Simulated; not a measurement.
# YSb: a single-point run

The task is a single-point run on YSb. The structure is shown as the input types it. The cell is built on a prototype (wurtzite) and needn't be the phase found in nature.

Program: an electronic-structure code. Level of theory: density functional or hybrid calculation with the settings of its input, plane waves (as first typed). These are calculated values, not measurements.

## (1) The structure to begin with

The structure is hexagonal, space group P6_3/mmc (No. 194). The conventional cell has a = 5.274 Å, b = 5.274 Å, c = 6.135 Å, α = 90.00°, β = 90.00°, γ = 120.00°. Around Y (site symmetry -6m2) lie 5 Sb at 3.05 to 3.07 Å. Sb (site symmetry -6m2) is surrounded by 5 Y at 3.05 to 3.07 Å.

As a file:

```cif
data_structure
_symmetry_space_group_name_H-M 'P6_3/mmc'
_symmetry_Int_Tables_number 194
_cell_length_a 5.2741
_cell_length_b 5.2741
_cell_length_c 6.1352
_cell_angle_alpha 90.000
_cell_angle_beta 90.000
_cell_angle_gamma 120.000
_cell_volume 147.79
loop_
_atom_site_label
_atom_site_type_symbol
_atom_site_symmetry_multiplicity
_atom_site_Wyckoff_symbol
_atom_site_fract_x
_atom_site_fract_y
_atom_site_fract_z
_atom_site_occupancy
Y1 Y 2 d 0.33333 0.66667 0.75000 1
Sb1 Sb 2 c 0.33333 0.66667 0.25000 1
```

## (2) The calculation

input.yaml

```yaml
crystal:
  lattice:
    - [5.2741157912, 0.0, 0.0]
    - [-2.6370578956, 4.5675182577, 0.0]
    - [0.0, 0.0, 6.1352054303]
  atoms:
    - { symbol: "Y", position: [0.3333333333, 0.6666666667, -0.0624996552] }
    - { symbol: "Y", position: [0.6666666667, 0.3333333333, 0.4375003448] }
    - { symbol: Sb, position: [0.3333333333, 0.6666666667, 0.4374996552] }
    - { symbol: Sb, position: [0.6666666667, 0.3333333333, 0.9374996552] }
kpoints:
  mp_grid: { grid: [6, 6, 4] }
hamiltonian:
  xc: pbe
scf:
  occupations: { method: fermi_dirac, width: 0.02 }
  n_extra_bands: 5
  max_iter: 50
output:
  forces: true
  stress: true
  eigenvalues: true
basis:
  ecutrho_ratio: 1
```

Command:

```console
$ dft run input.yaml --threads 4 --pin off --max-ram 3686MiB --backend cpu --events-out ev --progress --plain --runs-dir out
```

The log of the run, shortened:

```text
Warning: the atoms were moved onto the symmetric positions of the space group found under crystal.symmetry.tolerance 1.0e-5 (fractional; no operation is sought that the atoms, as they stand in a round, miss by more than twice it, and no atom is moved by as much as it), and the run uses [...]
Warning: basis.ecutrho_ratio = 1 (ecutrho = 420 eV) is below the records' recommended 1680 eV
settings of this run that can trade accuracy for cost: basis.ecutrho_ratio < 4. Do not mix this run's numbers with those of runs without the same settings; the input reference describes each key
Warning: RAYON_NUM_THREADS=4 ignored (pool sized by the plan → 4); use --threads N
scf.n_extra_bands = 5 over 26 filled bands (N_el = 52.0): the run solves 31 bands
[...]
Pseudopotentials: kind: paw
Pseudopotential: Y, paw, valence charge 11, recommended cutoff 420 eV (normal), Y.paw
Pseudopotential: Sb, paw, valence charge 15, recommended cutoff 420 eV (normal), Sb.paw
Functional definition: PBE
[...]
Crystal: 4 atoms, lattice volume = 147.795 Å³
Basis set: ecut = 420 eV, 2943 PW (Γ), exchange–correlation on 60×60×64 points (8 copies of the dense FFT grid, shifted against one another)
Bands: 31, of which v1, the nominal top of the filled ones, is band 26 counted from 1 (25 counted from 0)
Symmetry: 24 space group operations
Space group: P63/mmc (ITA 194), of the structure as read, at distance tolerance 5.3e-5 Å
k-points: 21 of 144
[...]
SCF iter   1: F=—  HF=-20670.593398 eV  |F-HF|=—  |Δ(HF+E_count)|=         —  Δρ=3.19e-3  dr2=3.71e-3  ethr=1.77e-3  ⟨swp⟩=7.1  Hψ=2621  notcnv=0
[...]
SCF iter   7: F=-20670.606835 eV  HF=-20670.606835 eV  |F-HF|=2.60e-9  |Δ(HF+E_count)|=   1.24e-7  Δρ=1.65e-6  dr2=6.16e-9  ethr=1.92e-10  ⟨swp⟩=8.4  Hψ=2567  notcnv=0
[...]
SCF converged after 7 iterations
Free energy (F): -20670.606835 eV
[...]
E sigma→0 (E₀):  -20670.606637 eV
Entropy (-TS):   -0.000396 eV (-0.099 meV/atom)
Fermi energy:    7.457308 eV
[...]
--- Forces (eV/Å), atoms counted from 1 ---
  atom   1  Y     -0.00000000     0.00000000     0.00000000
  atom   2  Y     -0.00000000    -0.00000000     0.00000000
  atom   3  Sb     0.00000000     0.00000000     0.00000000
  atom   4  Sb     0.00000000    -0.00000000     0.00000000
[...]
--- Stress (GPa, compression-positive) ---
        3.453586       0.000000      -0.000000
       -0.000000       3.453586      -0.000000
       -0.000000      -0.000000       2.986022
  P = ⅓ Tr σ = 3.2977 GPa (32.977 kbar)
--- Band table (eV; the first three rows and the last of 21) ---
[...]
settings of this run that can trade accuracy for cost: basis.ecutrho_ratio < 4. Do not mix this run's numbers with those of runs without the same settings; the input reference describes each key
```

It took 1 s on 4 threads of AMD EPYC 9R45 (Zen 5), shared host; peak memory 0.54 GiB.

## (3) A second look at the input

The run converged and reported no error, with warnings (cutoff below recommended, structure snapped to symmetry). 

The suspect setting: basis.ecutrho_ratio is 1. The density cutoff must be at least four times the energy cutoff of the waves.

The test: delete basis.ecutrho_ratio (the default then holds).

## (4) Second run, to compare

Besides the cure, the input differs in scf.max_iter.

Changes to input.yaml since step 2:

```diff
@@ -17,3 +17,2 @@
   n_extra_bands: 5
-  max_iter: 50
 output:
@@ -22,3 +21 @@
   eigenvalues: true
-basis:
-  ecutrho_ratio: 1
```

Command:

```console
$ dft run input.yaml --threads 4 --pin off --max-ram 3686MiB --backend cpu --events-out ev --progress --plain --runs-dir out
```

Excerpt of the output:

```text
[...]
Basis set: ecut = 420 eV, 2943 PW (Γ), exchange–correlation on 72×72×90 points (8 copies of the dense FFT grid, shifted against one another)
[...]
k-points: 21 of 144
[...]
SCF iter   1: F=—  HF=-20670.071006 eV  |F-HF|=—  |Δ(HF+E_count)|=         —  Δρ=1.17e-3  dr2=1.83e-3  ethr=1.77e-3  ⟨swp⟩=7.0  Hψ=2695  notcnv=0
preconditioner: auto → Resta (q_TF=auto, 2.292 Å⁻¹)  ε∞=6.0  [insulator: Δε(μ)=0.229 eV  Ē_g=5.489 eV  σ=0.020 eV  W_gap=0.51  n_scr=22 (ndim 8)  ℏωp=12.2 eV  f_vac=0.099  D(μ)=0.36/eV (n_scr^D=0)  ε∞_Penn≈6.0]
SCF iter   2: F=—  HF=-20670.073451 eV  |F-HF|=—  |Δ(HF+E_count)|=   2.44e-3  Δρ=7.49e-4  dr2=1.06e-3  ethr=3.53e-6  ⟨swp⟩=3.0  Hψ=1531  notcnv=0  defer=9
[...]
SCF iter   6: F=—  HF=-20670.074353 eV  |F-HF|=—  |Δ(HF+E_count)|=   8.83e-6  Δρ=1.89e-5  dr2=1.09e-6  ethr=1.01e-8  ⟨swp⟩=2.0  Hψ=803  notcnv=0  defer=11
SCF iter   7: F=-20670.074353 eV  HF=-20670.074353 eV  |F-HF|=1.37e-8  |Δ(HF+E_count)|=   1.82e-7  Δρ=3.18e-6  dr2=1.32e-8  ethr=1.92e-10  ⟨swp⟩=7.0  Hψ=2904  notcnv=0
[...]
SCF converged after 7 iterations
Free energy (F): -20670.074353 eV
[...]
E sigma→0 (E₀):  -20670.074147 eV
[...]
Fermi energy:    7.394224 eV
[...]
  P = ⅓ Tr σ = 0.1685 GPa (1.685 kbar)
[...]
```

Run time: 0.84 s. Hardware: 4 threads of AMD EPYC 9R45 (Zen 5), shared host; peak memory 0.53 GiB.

```
       run     ending    energy change  pressure (GPa)  gap (eV)  force (eV/Å)  cycles    time
 first try  converged  -133.1 meV/atom             3.3      0.00          0.00       7     1 s
second try  converged                0             0.2      0.00          0.00       7  0.84 s
```

## (5) What came out

```
                           quantity                      value
                          first try    converged, 7 SCF cycles
                 fault in the input    density grid too coarse
                         second try    converged, 7 SCF cycles
energy (zero set by the potentials)             -20670.0744 eV
                           pressure                   0.17 GPa
                    gap on the mesh  none (metal on this mesh)
                      largest force                 0.000 eV/Å
```

In words: Both runs converge, but the first lies -133.1 meV/atom from the second; on mending, the pressure goes from 3.3 to 0.2 GPa. The second, on usual settings, is the one to trust of the two, though its own convergence isn't tested here.
